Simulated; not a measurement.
**A two-dimensional sheet of NbTeS of the 1T type: thickness against lattice constant**

Aim: map the energy of a two-dimensional sheet of NbTeS of the 1T type (3 atoms in the cell) over two coordinates, and find its wells, ridges and stiffness.

Computed with an electronic-structure code (DFT PBE+D3(BJ), scalar-relativistic, plane waves, PAW, unless a step's input says otherwise).

18 further runs of the same task are left out: 18 set aside as unsound or not needed.

## 1. The system as given

Symmetry: P3m1, No. 156, trigonal system. The conventional cell has a = 3.487 Å, b = 3.487 Å, c = 32.000 Å, α = 90.00°, β = 90.00°, γ = 120.00°. Nb (site symmetry 3m) has 3 S at 2.46 Å and 3 Te at 2.81 Å as nearest neighbours. S (site symmetry 3m) is surrounded by 3 Nb at 2.46 Å. Around Te (site symmetry 3m) lie 3 Nb at 2.81 Å.

As a file:

```
CELL_PARAMETERS angstrom
3.48678 0.00000 0.00000
-1.74339 3.01964 0.00000
0.00000 0.00000 32.00000
ATOMIC_POSITIONS crystal
Nb 0.00000 0.00000 0.50570
S 0.33333 0.66667 0.55005
Te 0.66667 0.33333 0.44425
```

This sheet was relaxed beforehand with the same method; its gap on the mesh is none (metal).

## 2. The grid

Atoms count from 1 in the order of the input.

The lattice constant and the thickness of a sheet are varied, nothing relaxed.

The axes are (1) lattice constant a of the sheet (both vectors scaled alike): 7 values from 3.347 to 3.626 Å; (2) thickness: height of S2 above Te3, all heights scaled alike: 7 values from 3.209 to 3.561 Å.

Nothing else is relaxed. Points are written as (first, second).

Below, 8 of the grid's runs; all are launched alike.

## 3. The run at (3.347 Å, 3.209 Å)

Along c the cell is not periodic, so the sheet has no images above or below.

The input, input.yaml:

```yaml
crystal:
  lattice:
    - [3.347, 0.0, 0.0]
    - [-1.6735, 2.8985870265, 0.0]
    - [0.0, 0.0, 32.0]
  atoms:
    - { symbol: Nb, position: [0.0, 0.0, 0.5052556916] }
    - { symbol: S, position: [0.3333333333, 0.6666666667, 0.5472900687] }
    - { symbol: Te, position: [0.6666666667, 0.3333333333, 0.4470088187] }
  periodic: [true, true, false]
basis:
  ecutwfc: 420
kpoints:
  mp_grid: { grid: [15, 15, 1] }
hamiltonian:
  xc: pbe
  dispersion: d3bj
scf:
  occupations: { method: gaussian, width: 0.1 }
output:
  forces: true
  stress: true
  eigenvalues: true
```

On the command line:

```bash
> dft run input.yaml --threads 1 --pin off --max-ram 3072MiB --backend cpu --events-out ev --progress --plain --runs-dir out
```

The log of the run, cut to the lines that bear on the results:

```text
Warning: RAYON_NUM_THREADS=1 ignored (pool sized by the plan → 1); use --threads N
[...]
Pseudopotentials: kind: paw
Pseudopotential: Nb, paw, valence charge 13, recommended cutoff 420 eV (normal), Nb.paw
Pseudopotential: S, paw, valence charge 6, recommended cutoff 420 eV (normal), S.paw
Pseudopotential: Te, paw, valence charge 16, recommended cutoff 420 eV (normal), Te.paw
Functional definition: PBE
[...]
Crystal: 3 atoms, lattice volume = 310.450 Å³
Basis set: ecut = 420 eV, 6131 PW (Γ), exchange–correlation on 48×48×432 points (8 copies of the dense FFT grid, shifted against one another)
Bands: 22, of which v1, the nominal top of the filled ones, is band 18 counted from 1 (17 counted from 0)
Symmetry: 6 space group operations
Space group: P3m1 (ITA 156), of the structure as read, at distance tolerance 6.8e-5 Å
k-points: 27 of 225 (time reversal used)
[...]
SCF iter   1: F=—  HF=-12437.020632 eV  |F-HF|=—  |Δ(HF+E_count)|=         —  Δρ=2.69e-3  dr2=3.43e-1  ethr=1.77e-3  ⟨swp⟩=14.3  Hψ=4965  notcnv=0
[...]
SCF iter   8: F=-12436.995967 eV  HF=-12436.995967 eV  |F-HF|=9.83e-8  |Δ(HF+E_count)|=   4.03e-7  Δρ=2.87e-6  dr2=5.32e-8  ethr=2.86e-10  ⟨swp⟩=14.9  Hψ=3941  notcnv=0
[...]
SCF converged after 8 iterations
Free energy (F): -12436.995967 eV
[...]
E sigma→0 (E₀):  -12436.987720 eV
Entropy (-TS):   -0.016494 eV (-5.498 meV/atom)
Fermi energy:    -4.653298 eV
[...]
--- Forces (eV/Å), atoms counted from 1 ---
  atom   1  Nb     0.00000000    -0.00000000     0.11628416
  atom   2  S      0.00000000    -0.00000000     2.17771772
  atom   3  Te    -0.00000000     0.00000000    -2.29398396
[...]
--- 2D stress c σ (N/m, compression-positive) ---
       10.860698       0.000000       0.000000
        0.000000      10.860698       0.000000
        0.000000       0.000000       0.000000
  P = ½ c Tr σ = 10.8607 N/m
--- Band table (eV; the first three rows and the last of 27) ---
  k-point 0: bands = ["-59.8315", "-41.7400", "-41.7400", "-41.6576", "-41.6576", "-41.6387", "-36.0656", "-35.8553", "-35.8553", "-18.9030", "-17.5537", "-10.5908", "-8.3857", "-8.3857", "-7.6286", "-4.6955", "-4.6955", "-4.2435", "-3.4876", "-3.4876", "-1.0208", "0.0537"]
[...]
```

Wall time 17 s (1 thread of Arm Neoverse V2, shared host); peak memory 0.51 GiB.

This gives work function 5.02 eV (top face), 4.28 eV (bottom face).

## 4. Point (3.394 Å, 3.209 Å)

Edit input.yaml of step 3 so:

```diff
@@ -2,4 +2,4 @@
   lattice:
-    - [3.347, 0.0, 0.0]
-    - [-1.6735, 2.8985870265, 0.0]
+    - [3.394, 0.0, 0.0]
+    - [-1.697, 2.9392902205, 0.0]
     - [0.0, 0.0, 32.0]
```

On the command line:

```bash
> dft run input.yaml --threads 1 --pin off --max-ram 3072MiB --backend cpu --events-out ev --progress --plain --runs-dir out
```

The log of the run, cut to the lines that bear on the results:

```text
[...]
SCF converged after 8 iterations
Free energy (F): -12437.155359 eV
[...]
E sigma→0 (E₀):  -12437.147211 eV
Entropy (-TS):   -0.016296 eV (-5.432 meV/atom)
Fermi energy:    -4.679517 eV
[...]
--- Forces (eV/Å), atoms counted from 1 ---
  atom   1  Nb     0.00000000    -0.00000000     0.19187487
  atom   2  S      0.00000000    -0.00000000     1.74710982
  atom   3  Te    -0.00000000     0.00000000    -1.93898343
[...]
--- 2D stress c σ (N/m, compression-positive) ---
        7.821431       0.000000       0.000000
        0.000000       7.821431       0.000000
        0.000000       0.000000       0.000000
  P = ½ c Tr σ = 7.8214 N/m
--- Band table (eV; the first three rows and the last of 27) ---
  k-point 0: bands = ["-59.9562", "-41.7344", "-41.7344", "-41.6564", "-41.6564", "-41.6354", "-36.1469", "-35.9864", "-35.9864", "-18.7931", "-17.4353", "-10.4784", "-8.4137", "-8.4137", "-7.5349", "-4.7582", "-4.7582", "-4.2225", "-3.6850", "-3.6850", "-1.0236", "-0.1377"]
[...]
```

Wall time 17 s (1 thread of Arm Neoverse V2, shared host); peak memory 0.52 GiB.

This gives work function 5.06 eV (top face), 4.30 eV (bottom face).

## 5. Grid point (3.394 Å, 3.327 Å)

The input, input.yaml:

```yaml
crystal:
  lattice:
    - [3.394, 0.0, 0.0]
    - [-1.697, 2.9392902205, 0.0]
    - [0.0, 0.0, 32.0]
  atoms:
    - { symbol: Nb, position: [0.0, 0.0, 0.5055537711] }
    - { symbol: S, position: [0.3333333333, 0.6666666667, 0.5491338187] }
    - { symbol: Te, position: [0.6666666667, 0.3333333333, 0.4451650687] }
  periodic: [true, true, false]
basis:
  ecutwfc: 420
kpoints:
  mp_grid: { grid: [15, 15, 1] }
hamiltonian:
  xc: pbe
  dispersion: d3bj
scf:
  occupations: { method: gaussian, width: 0.1 }
output:
  forces: true
  stress: true
  eigenvalues: true
```

On the command line:

```bash
> dft run input.yaml --threads 1 --pin off --max-ram 3072MiB --backend cpu --events-out ev --progress --plain --runs-dir out
```

The log of the run, cut to the lines that bear on the results:

```text
[...]
SCF converged after 8 iterations
Free energy (F): -12437.320005 eV
[...]
E sigma→0 (E₀):  -12437.311541 eV
Entropy (-TS):   -0.016928 eV (-5.643 meV/atom)
Fermi energy:    -4.698189 eV
[...]
--- Forces (eV/Å), atoms counted from 1 ---
  atom   1  Nb     0.00000000    -0.00000000    -0.05044777
  atom   2  S      0.00000000    -0.00000000     0.98143715
  atom   3  Te    -0.00000000     0.00000000    -0.93101303
[...]
--- 2D stress c σ (N/m, compression-positive) ---
        5.446702       0.000000       0.000000
        0.000000       5.446702       0.000000
        0.000000       0.000000       0.000000
  P = ½ c Tr σ = 5.4467 N/m
--- Band table (eV; the first three rows and the last of 27) ---
  k-point 0: bands = ["-60.0030", "-41.7187", "-41.7187", "-41.6427", "-41.6427", "-41.6259", "-36.1637", "-36.0060", "-36.0060", "-18.6422", "-17.4408", "-10.3728", "-8.1235", "-8.1235", "-7.6308", "-4.6561", "-4.6561", "-4.3586", "-3.5856", "-3.5856", "-1.0945", "-0.3582"]
[...]
```

Run time: 15 s. Hardware: 1 thread of Arm Neoverse V2, shared host; peak memory 0.52 GiB.

From the log: work function 5.12 eV (top face), 4.27 eV (bottom face).

## 6. Grid point (3.487 Å, 3.209 Å)

The input, input.yaml:

```yaml
crystal:
  lattice:
    - [3.487, 0.0, 0.0]
    - [-1.7435, 3.019830583, 0.0]
    - [0.0, 0.0, 32.0]
  atoms:
    - { symbol: Nb, position: [0.0, 0.0, 0.5052556916] }
    - { symbol: S, position: [0.3333333333, 0.6666666667, 0.5472900687] }
    - { symbol: Te, position: [0.6666666667, 0.3333333333, 0.4470088187] }
  periodic: [true, true, false]
basis:
  ecutwfc: 420
kpoints:
  mp_grid: { grid: [15, 15, 1] }
hamiltonian:
  xc: pbe
  dispersion: d3bj
scf:
  occupations: { method: gaussian, width: 0.1 }
output:
  forces: true
  stress: true
  eigenvalues: true
  write_density: true
  write_potential: true
  elf: true
  volumetric_format: npy
```

On the command line:

```bash
> dft run input.yaml --threads 1 --pin off --max-ram 3072MiB --backend cpu --events-out ev --progress --plain --runs-dir out
```

The log of the run, cut to the lines that bear on the results:

```text
[...]
WARN: The input density's exchange-correlation potential varies sharply where the density is thin. Do not read a vacuum level from v_tot or v_xc, or from such a field of the output density. On a cell that repeats whose density bears no net charge and no dipole along the vacuum's axis use [...]
SCF converged after 8 iterations
Free energy (F): -12437.335245 eV
[...]
E sigma→0 (E₀):  -12437.327125 eV
Entropy (-TS):   -0.016240 eV (-5.413 meV/atom)
Fermi energy:    -4.735558 eV
[...]
--- Forces (eV/Å), atoms counted from 1 ---
  atom   1  Nb     0.00000000    -0.00000000     0.30136542
  atom   2  S      0.00000000    -0.00000000     1.00567657
  atom   3  Te    -0.00000000     0.00000000    -1.30702775
[...]
--- 2D stress c σ (N/m, compression-positive) ---
        2.807717       0.000000       0.000000
        0.000000       2.807717       0.000000
        0.000000       0.000000       0.000000
  P = ½ c Tr σ = 2.8077 N/m
--- Band table (eV; the first three rows and the last of 27) ---
  k-point 0: bands = ["-60.1993", "-41.7285", "-41.7285", "-41.6576", "-41.6576", "-41.6338", "-36.3153", "-36.2353", "-36.2353", "-18.5971", "-17.2131", "-10.2645", "-8.4568", "-8.4568", "-7.3657", "-4.8761", "-4.8761", "-4.2068", "-4.0444", "-4.0444", "-1.0412", "-0.5410"]
[...]
```

Wall time 28 s (1 thread of Arm Neoverse V2, shared host); peak memory 0.54 GiB.

This gives work function 5.12 eV (top face), 4.35 eV (bottom face).

Density in a lattice plane of the grid's cell (edges 3.49 and 32.00 Å, at 0.000 of the third edge), which holds Nb.

Values in e/Å³, 12 rows by 6 columns:
```
0.00 0.00 0.00 0.00 0.00 0.00
0.00 0.00 0.00 0.00 0.00 0.00
0.00 0.00 0.00 0.00 0.00 0.00
0.00 0.00 0.00 0.00 0.00 0.00
0.01 0.02 0.05 0.07 0.05 0.02
4.68 3.41 0.29 0.17 0.29 3.41
0.03 0.06 0.13 0.18 0.13 0.06
0.00 0.00 0.00 0.00 0.00 0.00
0.00 0.00 0.00 0.00 0.00 0.00
0.00 0.00 0.00 0.00 0.00 0.00
0.00 0.00 0.00 0.00 0.00 0.00
0.00 0.00 0.00 0.00 0.00 0.00
```
Columns run along the first of these edges and rows up along the second, over one cell in 6 and 12 even steps from the bottom left corner. Atoms in the plane (fractional): Nb at (0.00, 0.51).

ELF in the same plane.

Ten even steps from '0' (0.00) to '9' (0.78):
```
000000
000000
000000
000000
000000
000000
000000
001210
139993
291319
257675
004740
000000
000000
000000
000000
000000
000000
000000
000000
```
Columns run along the first of these edges and rows up along the second, over one cell in 6 and 20 even steps from the bottom left corner. Atoms in the plane (fractional): Nb at (0.00, 0.51).

Both are smooth fields of the valence electrons: close to the nuclei they are not physical.

The highest ELF values outside the cores: 0.93 beside S, off the lines to its neighbours, 0.9 Å from S; 0.87 beside Te, off the lines to its neighbours, 1.5 Å from Te; 0.61 on the Te–Nb line, 1.3 Å from Te.

## 7. Grid point (3.487 Å, 3.327 Å)

The input, input.yaml:

```yaml
crystal:
  lattice:
    - [3.487, 0.0, 0.0]
    - [-1.7435, 3.019830583, 0.0]
    - [0.0, 0.0, 32.0]
  atoms:
    - { symbol: Nb, position: [0.0, 0.0, 0.5055537711] }
    - { symbol: S, position: [0.3333333333, 0.6666666667, 0.5491338187] }
    - { symbol: Te, position: [0.6666666667, 0.3333333333, 0.4451650687] }
  periodic: [true, true, false]
basis:
  ecutwfc: 420
kpoints:
  mp_grid: { grid: [15, 15, 1] }
hamiltonian:
  xc: pbe
  dispersion: d3bj
scf:
  occupations: { method: gaussian, width: 0.1 }
output:
  forces: true
  stress: true
  eigenvalues: true
```

On the command line:

```bash
> dft run input.yaml --threads 1 --pin off --max-ram 3072MiB --backend cpu --events-out ev --progress --plain --runs-dir out
```

The log of the run, cut to the lines that bear on the results:

```text
Warning: RAYON_NUM_THREADS=1 ignored (pool sized by the plan → 1); use --threads N
[...]
[... 5 set-up lines as earlier in the session ...]
[...]
Crystal: 3 atoms, lattice volume = 336.965 Å³
Basis set: ecut = 420 eV, 6557 PW (Γ), exchange–correlation on 48×48×432 points (8 copies of the dense FFT grid, shifted against one another)
Bands: 22, of which v1, the nominal top of the filled ones, is band 18 counted from 1 (17 counted from 0)
[... 1 set-up line as earlier in the session ...]
Space group: P3m1 (ITA 156), of the structure as read, at distance tolerance 7.0e-5 Å
k-points: 27 of 225 (time reversal used)
[...]
SCF iter   1: F=—  HF=-12437.444212 eV  |F-HF|=—  |Δ(HF+E_count)|=         —  Δρ=2.28e-3  dr2=2.71e-1  ethr=1.77e-3  ⟨swp⟩=13.5  Hψ=4733  notcnv=0
[...]
SCF iter   8: F=-12437.425343 eV  HF=-12437.425343 eV  |F-HF|=6.27e-8  |Δ(HF+E_count)|=   4.06e-7  Δρ=2.25e-6  dr2=2.14e-8  ethr=2.86e-10  ⟨swp⟩=13.1  Hψ=3577  notcnv=0
[...]
SCF converged after 8 iterations
Free energy (F): -12437.425343 eV
[...]
E sigma→0 (E₀):  -12437.416922 eV
Entropy (-TS):   -0.016842 eV (-5.614 meV/atom)
Fermi energy:    -4.750844 eV
[...]
--- Forces (eV/Å), atoms counted from 1 ---
  atom   1  Nb     0.00000000    -0.00000000     0.07751989
  atom   2  S      0.00000000    -0.00000000     0.31893063
  atom   3  Te    -0.00000000     0.00000000    -0.39647110
[...]
--- 2D stress c σ (N/m, compression-positive) ---
        0.854142       0.000000       0.000000
        0.000000       0.854142       0.000000
        0.000000       0.000000       0.000000
  P = ½ c Tr σ = 0.8541 N/m
--- Band table (eV; the first three rows and the last of 27) ---
[... band rows left out ...]
[...]
```

Wall time 19 s (1 thread of Arm Neoverse V2, shared host); peak memory 0.54 GiB.

Read from this run: work function 5.18 eV (top face), 4.32 eV (bottom face).

## 8. Grid point (3.580 Å, 3.561 Å)

The input, input.yaml:

```yaml
crystal:
  lattice:
    - [3.58, 0.0, 0.0]
    - [-1.79, 3.1003709456, 0.0]
    - [0.0, 0.0, 32.0]
  atoms:
    - { symbol: Nb, position: [0.0, 0.0, 0.506144878] }
    - { symbol: S, position: [0.3333333333, 0.6666666667, 0.5527900687] }
    - { symbol: Te, position: [0.6666666667, 0.3333333333, 0.4415088187] }
  periodic: [true, true, false]
basis:
  ecutwfc: 420
kpoints:
  mp_grid: { grid: [15, 15, 1] }
hamiltonian:
  xc: pbe
  dispersion: d3bj
scf:
  occupations: { method: gaussian, width: 0.1 }
output:
  forces: true
  stress: true
  eigenvalues: true
```

On the command line:

```bash
> dft run input.yaml --threads 1 --pin off --max-ram 3072MiB --backend cpu --events-out ev --progress --plain --runs-dir out
```

The log of the run, cut to the lines that bear on the results:

```text
Warning: RAYON_NUM_THREADS=1 ignored (pool sized by the plan → 1); use --threads N
[...]
[... 5 set-up lines as earlier in the session ...]
[...]
Crystal: 3 atoms, lattice volume = 355.178 Å³
Basis set: ecut = 420 eV, 6797 PW (Γ), exchange–correlation on 48×48×432 points (8 copies of the dense FFT grid, shifted against one another)
Bands: 22, of which v1, the nominal top of the filled ones, is band 18 counted from 1 (17 counted from 0)
[... 1 set-up line as earlier in the session ...]
Space group: P3m1 (ITA 156), of the structure as read, at distance tolerance 7.1e-5 Å
k-points: 27 of 225 (time reversal used)
[...]
SCF iter   1: F=—  HF=-12437.237811 eV  |F-HF|=—  |Δ(HF+E_count)|=         —  Δρ=2.58e-3  dr2=4.03e-1  ethr=1.77e-3  ⟨swp⟩=13.2  Hψ=4640  notcnv=0
[...]
SCF iter   8: F=-12437.213453 eV  HF=-12437.213453 eV  |F-HF|=7.83e-8  |Δ(HF+E_count)|=   1.66e-7  Δρ=2.06e-6  dr2=2.51e-8  ethr=2.86e-10  ⟨swp⟩=11.9  Hψ=3534  notcnv=0
[...]
SCF converged after 8 iterations
Free energy (F): -12437.213453 eV
[...]
E sigma→0 (E₀):  -12437.204382 eV
Entropy (-TS):   -0.018144 eV (-6.048 meV/atom)
Fermi energy:    -4.857128 eV
[...]
--- Forces (eV/Å), atoms counted from 1 ---
  atom   1  Nb     0.00000000    -0.00000000    -0.01832478
  atom   2  S     -0.00000000    -0.00000000    -1.30550769
  atom   3  Te     0.00000000     0.00000000     1.32382978
[...]
--- 2D stress c σ (N/m, compression-positive) ---
       -5.216690       0.000000       0.000000
        0.000000      -5.216690       0.000000
        0.000000       0.000000       0.000000
  P = ½ c Tr σ = -5.2167 N/m
--- Band table (eV; the first three rows and the last of 27) ---
[... band rows left out ...]
[...]
```

Wall time 20 s (1 thread of Arm Neoverse V2, shared host); peak memory 0.54 GiB.

This gives work function 5.36 eV (top face), 4.35 eV (bottom face).

## 9. The run at (3.487 Å, 3.385 Å)

The input, input.yaml:

```yaml
crystal:
  lattice:
    - [3.487, 0.0, 0.0]
    - [-1.7435, 3.019830583, 0.0]
    - [0.0, 0.0, 32.0]
  atoms:
    - { symbol: Nb, position: [0.0, 0.0, 0.5057002848] }
    - { symbol: S, position: [0.3333333333, 0.6666666667, 0.5500400687] }
    - { symbol: Te, position: [0.6666666667, 0.3333333333, 0.4442588187] }
  periodic: [true, true, false]
basis:
  ecutwfc: 420
kpoints:
  mp_grid: { grid: [15, 15, 1] }
hamiltonian:
  xc: pbe
  dispersion: d3bj
scf:
  occupations: { method: gaussian, width: 0.1 }
output:
  forces: true
  stress: true
  eigenvalues: true
```

On the command line:

```bash
> dft run input.yaml --threads 1 --pin off --max-ram 3072MiB --backend cpu --events-out ev --progress --plain --runs-dir out
```

The log of the run, cut to the lines that bear on the results:

```text
[...]
SCF converged after 8 iterations
Free energy (F): -12437.435805 eV
[...]
E sigma→0 (E₀):  -12437.427276 eV
Entropy (-TS):   -0.017059 eV (-5.686 meV/atom)
Fermi energy:    -4.761327 eV
[...]
--- Forces (eV/Å), atoms counted from 1 ---
  atom   1  Nb     0.00000000    -0.00000000     0.00054849
  atom   2  S      0.00000000    -0.00000000     0.00045735
  atom   3  Te     0.00000000     0.00000000    -0.00102988
[...]
--- 2D stress c σ (N/m, compression-positive) ---
       -0.004148       0.000000       0.000000
        0.000000      -0.004148       0.000000
        0.000000       0.000000       0.000000
  P = ½ c Tr σ = -0.0041 N/m
--- Band table (eV; the first three rows and the last of 27) ---
  k-point 0: bands = ["-60.2661", "-41.7100", "-41.7100", "-41.6427", "-41.6427", "-41.6246", "-36.3473", "-36.2660", "-36.2660", "-18.3803", "-17.2035", "-10.1237", "-8.0538", "-8.0538", "-7.4955", "-4.7428", "-4.7428", "-4.3939", "-3.9010", "-3.9010", "-1.1408", "-0.8583"]
[...]
```

It took 19 s on 1 thread of Arm Neoverse V2, shared host; peak memory 0.53 GiB.

This gives work function 5.21 eV (top face), 4.31 eV (bottom face).

(Part 1 of 2 ends here.)
